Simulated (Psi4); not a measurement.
# A workflow on CH6FNSi (SMILES NC(F)[SiH3])

Wanted: a structure relaxation (singlet CH6FNSi, CAM-B3LYP/def2-SVPD), then the energy (doublet CH6FNSi+, UCAM-B3LYP/def2-SVPD), then a structure relaxation (doublet CH6FNSi+, UCAM-B3LYP/def2-SVPD), then a single-point energy (doublet CH6FNSi−, UCAM-B3LYP/def2-SVPD), then a structure relaxation (doublet CH6FNSi−, UCAM-B3LYP/def2-SVPD) of CH6FNSi. 

The calculation is run with Psi4 1.11.

## 1. Starting point

The species is CH6FNSi (10 atoms), meant as a singlet with charge 0. As SMILES, `NC(F)[SiH3]`. Geometry: relaxed at PBE0-D4/def2-TZVP. This is one conformer, not always the lowest. The run starts from this shape.

Bond lengths: N1–C2 1.404 Å, C2–F3 1.424 Å, C2–Si4 1.905 Å, N1–H5 1.010 Å, N1–H6 1.011 Å, C2–H7 1.095 Å, Si4–H8 1.488 Å, Si4–H9 1.485 Å, Si4–H10 1.484 Å. Some angles: N1–C2–F3 112.9°, N1–C2–Si4 111.4°, F3–C2–Si4 107.5°, N1–C2–H7 109.0°, F3–C2–H7 104.9°, Si4–C2–H7 111.0°, C2–N1–H5 113.5°, C2–N1–H6 113.8°, C2–Si4–H8 108.0°, C2–Si4–H9 109.4°.

## 2. A geometry optimisation at CAM-B3LYP/def2-SVPD (density fitting) (run 1)

File ch6fnsi.inp:

```
memory 1600 mb

molecule system {
  0 1
  N     -0.709300     1.106200    -0.683700
  C      0.455500     0.478500    -0.215300
  F      1.309800     0.039200    -1.266300
  Si     0.043500    -1.040200     0.858700
  H     -1.314600     0.492200    -1.210300
  H     -0.533600     1.953500    -1.206700
  H      1.050900     1.206200     0.345400
  H     -0.942300    -1.872100     0.117600
  H     -0.551100    -0.588800     2.142400
  H      1.274200    -1.825900     1.121100
  symmetry c1
}

set {
  basis def2-SVPD
  reference rks
}

energy_value, wavefunction = opt("cam-b3lyp", return_wfn=True)
```

Launch:

```
$ psi4 -i ch6fnsi.inp -o ch6fnsi.out -n 1
```

ch6fnsi.out:

```text
[...]
  Running in c1 symmetry.
[...]
  Nuclear repulsion =  174.175127262090541
[...]
  Multiplicity = 1
[...]
  Nalpha       = 21
  Nbeta        = 21
[...]
    Number of basis functions: 135
[...]
   @DF-RKS iter   1:  -485.35260658603363   -4.03955e-01   4.30077e-03 ADIIS/DIIS
[...]
   @DF-RKS iter   6:  -485.50379056421315   -3.50155e-11   8.20685e-09 DIIS
[...]
  @DF-RKS Final Energy:  -485.50379056421315
   => Energetics <=
    Nuclear Repulsion Energy =            173.6163228074450444
    One-Electron Energy =               -1014.6833750654627693
    Two-Electron Energy =                 389.6615169750500627
    DFT Exchange-Correlation Energy =     -34.0982552812454642
    Empirical Dispersion Energy =           0.0000000000000000
    VV10 Nonlocal Energy =                  0.0000000000000000
    Total Energy =                       -485.5037905642131477
[...]
 Multipole Moments:
 ------------------------------------------------------------------------------------
     Multipole            Electronic (a.u.)      Nuclear  (a.u.)        Total (a.u.)
 ------------------------------------------------------------------------------------
 L = 1.  Multiply by 2.5417464519 to convert [e a0] to [Debye]
 Dipole X            :          3.0167554           -3.4520729           -0.4353175
 Dipole Y            :          0.4674820           -0.1481249            0.3193571
 Dipole Z            :         -2.9361903            3.0827597            0.1465694
 Magnitude           :                                                    0.5594398
[...]
  -Total Gradient:
     Atom            X                  Y                   Z
    ------   -----------------  -----------------  -----------------
       1        0.000014654662    -0.000034142854    -0.000025405040
       2        0.000004449832    -0.000020391027    -0.000052008235
       3       -0.000034175127    -0.000028796906    -0.000030600929
       4       -0.000000841895     0.000012848492     0.000001899125
       5       -0.000019919002    -0.000005985684     0.000017753801
       6       -0.000004251488    -0.000018071602    -0.000009250499
       7        0.000015388341    -0.000044597881    -0.000033068258
       8       -0.000034935507    -0.000009487614     0.000024076110
       9        0.000021541118     0.000015336358     0.000000983515
      10       -0.000021297237    -0.000037151166    -0.000014852888
[...]
```

The script printed:

```text
Optimizer: Optimization complete!
```

Wall time 56 s (1 thread of Intel Xeon 6975P-C (Granite Rapids), shared host); peak memory 1.2 GiB.

Step by step:

```
step  energy from the first frame kept (eV)  largest force (eV/Å)
   0                                 0.0000                0.2820
   1                                -0.0052                0.1651
   2                                -0.0058                0.1113
   3                                -0.0062                0.0233
   4                                -0.0062                0.0084
   5                                -0.0062                0.0030
```

After the run. Bond lengths: N1–C2 1.403 Å, C2–F3 1.434 Å, C2–Si4 1.910 Å, N1–H5 1.013 Å, N1–H6 1.013 Å, C2–H7 1.099 Å, Si4–H8 1.488 Å, Si4–H9 1.486 Å, Si4–H10 1.484 Å. Some angles: N1–C2–F3 112.3°, N1–C2–Si4 112.5°, F3–C2–Si4 106.9°, N1–C2–H7 109.1°, F3–C2–H7 104.3°, Si4–C2–H7 111.5°, C2–N1–H5 115.1°, C2–N1–H6 115.1°, C2–Si4–H8 107.9°, C2–Si4–H9 109.1°.

## 3. The doublet cation: a single-point energy at UCAM-B3LYP/def2-SVPD (density fitting) (run 2)

File ch6fnsi.dat:

```
memory 1600 MB

molecule {
  1 2
  N     -0.704823     1.111528    -0.706472
  C      0.447578     0.482584    -0.210825
  F      1.317285     0.035592    -1.259249
  Si     0.040862    -1.043891     0.863401
  H     -1.338484     0.507712    -1.217062
  H     -0.541115     1.976283    -1.208995
  H      1.048035     1.216608     0.344552
  H     -0.946873    -1.874198     0.122413
  H     -0.550837    -0.590362     2.148591
  H      1.277013    -1.823145     1.119696
  units angstrom
  symmetry c1
}

set globals {
  reference uks
}

energy("cam-b3lyp/def2-SVPD")
```

Launch:

```
$ psi4 ch6fnsi.dat ch6fnsi.out -n 1
```

ch6fnsi.out:

```text
[...]
  Running in c1 symmetry.
[...]
  Nuclear repulsion =  173.616345339101144
[...]
  Multiplicity = 2
[...]
  Nalpha       = 21
  Nbeta        = 20
[...]
    Number of basis functions: 135
[...]
   @DF-UKS iter   1:  -485.00841762484851   -8.79169e-02   3.46838e-03 DIIS/ADIIS
[...]
   @DF-UKS iter  16:  -485.11826866234878   -2.34285e-08   3.83530e-07 DIIS
[...]
   @S^2 Observed:                7.578600805E-01
[...]
    Orbital Energies [Eh]
    ---------------------
    Alpha Occupied:
       1A    -66.398855     2A    -25.004056     3A    -14.781702
       4A    -10.609053     5A     -5.566262     6A     -3.931022
       7A     -3.927036     8A     -3.926863     9A     -1.491542
      10A     -1.310320    11A     -1.016136    12A     -0.918109
      13A     -0.857468    14A     -0.837346    15A     -0.796675
      16A     -0.743764    17A     -0.701656    18A     -0.687759
      19A     -0.616778    20A     -0.600337    21A     -0.596245
    Alpha Virtual:
      22A     -0.153272    23A     -0.124575    24A     -0.114606
      25A     -0.097276    26A     -0.093725    27A     -0.080292
[...]
  @DF-UKS Final Energy:  -485.11826866234878
   => Energetics <=
    Nuclear Repulsion Energy =            173.6163453391011444
    One-Electron Energy =               -1004.4313103913477789
    Two-Electron Energy =                 379.5815190378497164
    DFT Exchange-Correlation Energy =     -33.8848226479518715
    Empirical Dispersion Energy =           0.0000000000000000
    VV10 Nonlocal Energy =                  0.0000000000000000
    Total Energy =                       -485.1182686623487825
[...]
 Multipole Moments:
 ------------------------------------------------------------------------------------
     Multipole            Electronic (a.u.)      Nuclear  (a.u.)        Total (a.u.)
 ------------------------------------------------------------------------------------
 L = 1.  Multiply by 2.5417464519 to convert [e a0] to [Debye]
 Dipole X            :          2.1731472           -3.4520712           -1.2789240
 Dipole Y            :          1.4289559           -0.1481240            1.2808319
 Dipole Z            :         -3.2603544            3.0827600           -0.1775944
 Magnitude           :                                                    1.8187129
[...]
```

It took 20 s on 1 thread of Intel Xeon 6975P-C (Granite Rapids), shared host; peak memory 1.2 GiB.

## 4. The doublet cation: a structure relaxation at UCAM-B3LYP/def2-SVPD (density fitting) (run 3)

File job.in:

```
memory 1.6 GB

molecule mol {
  1 2
  N     -0.704823     1.111528    -0.706472
  C      0.447578     0.482584    -0.210825
  F      1.317285     0.035592    -1.259249
  Si     0.040862    -1.043891     0.863401
  H     -1.338484     0.507712    -1.217062
  H     -0.541115     1.976283    -1.208995
  H      1.048035     1.216608     0.344552
  H     -0.946873    -1.874198     0.122413
  H     -0.550837    -0.590362     2.148591
  H      1.277013    -1.823145     1.119696
  symmetry c1
}

set globals {
  basis def2-SVPD
  reference uks
  geom_maxiter 50
}

e, wfn = optimize("cam-b3lyp", return_wfn=True)
```

Launch:

```
$ psi4 -i job.in -o job.out -n 1
```

job.out:

```text
[...]
  Running in c1 symmetry.
[...]
  Nuclear repulsion =  173.616345339101144
[...]
  Multiplicity = 2
[...]
  Nalpha       = 21
  Nbeta        = 20
[...]
    Number of basis functions: 135
[...]
   @DF-UKS iter   1:  -485.00841762484851   -8.79169e-02   3.46838e-03 DIIS/ADIIS
[...]
   @DF-UKS iter   9:  -485.17536324786516   -1.76215e-12   3.79561e-09 DIIS
[...]
   @S^2 Observed:                7.548882255E-01
[...]
  @DF-UKS Final Energy:  -485.17536324786516
   => Energetics <=
    Nuclear Repulsion Energy =            172.4118816294948431
    One-Electron Energy =               -1002.1569507510009771
    Two-Electron Energy =                 378.4701349026191224
    DFT Exchange-Correlation Energy =     -33.9004290289781096
    Empirical Dispersion Energy =           0.0000000000000000
    VV10 Nonlocal Energy =                  0.0000000000000000
    Total Energy =                       -485.1753632478651639
[...]
 Multipole Moments:
 ------------------------------------------------------------------------------------
     Multipole            Electronic (a.u.)      Nuclear  (a.u.)        Total (a.u.)
 ------------------------------------------------------------------------------------
 L = 1.  Multiply by 2.5417464519 to convert [e a0] to [Debye]
 Dipole X            :          2.1427192           -3.2061463           -1.0634271
 Dipole Y            :          0.0150700            0.8972252            0.9122952
 Dipole Z            :         -3.2072281            3.7737898            0.5665617
 Magnitude           :                                                    1.5113411
[...]
  -Total Gradient:
     Atom            X                  Y                   Z
    ------   -----------------  -----------------  -----------------
       1       -0.000090216530    -0.000113294314     0.000081965216
       2       -0.000055336442     0.000013440263    -0.000097855538
       3        0.000016473707    -0.000049580144     0.000036166283
       4       -0.000002003314     0.000065265553    -0.000063122808
       5        0.000031826738     0.000016239593     0.000005112191
       6        0.000060872477     0.000003347103    -0.000007564205
       7        0.000007948587    -0.000046297581     0.000021379155
       8       -0.000035632406    -0.000009746268     0.000046521971
       9        0.000002342869     0.000005111181     0.000025117982
      10       -0.000010765291    -0.000013088876     0.000020216027
[...]
```

Standard output:

```text
Optimizer: Optimization complete!
```

Run time: 3.6 min. Hardware: 1 thread of Intel Xeon 6975P-C (Granite Rapids), shared host; peak memory 1.3 GiB.

The path in brief:

```
step  energy from the first frame kept (eV)  largest force (eV/Å)
   0                                 0.0000                2.4434
   1                                -0.5366                1.3401
   2                                -0.9649                2.0617
   3                                -1.3373                1.2847
   4                                -1.4879                0.3444
   5                                -1.5350                0.2585
   6                                -1.5475                0.2422
   7                                -1.5522                0.1101
   8                                -1.5533                0.0444
   9                                -1.5536                0.0272
  10                                -1.5536                0.0168
  11                                -1.5536                0.0086
```

After the run. Bond lengths: N1–C2 1.358 Å, C2–F3 1.335 Å, C2–Si4 2.120 Å, N1–H5 1.020 Å, N1–H6 1.018 Å, C2–H7 1.107 Å, Si4–H8 1.475 Å, Si4–H9 1.476 Å, Si4–H10 1.475 Å. Some angles: N1–C2–F3 112.8°, N1–C2–Si4 109.8°, F3–C2–Si4 104.6°, N1–C2–H7 115.5°, F3–C2–H7 113.0°, Si4–C2–H7 99.6°, C2–N1–H5 120.4°, C2–N1–H6 121.5°, C2–Si4–H8 101.8°, C2–Si4–H9 102.2°.

[end of part 1 of 2]
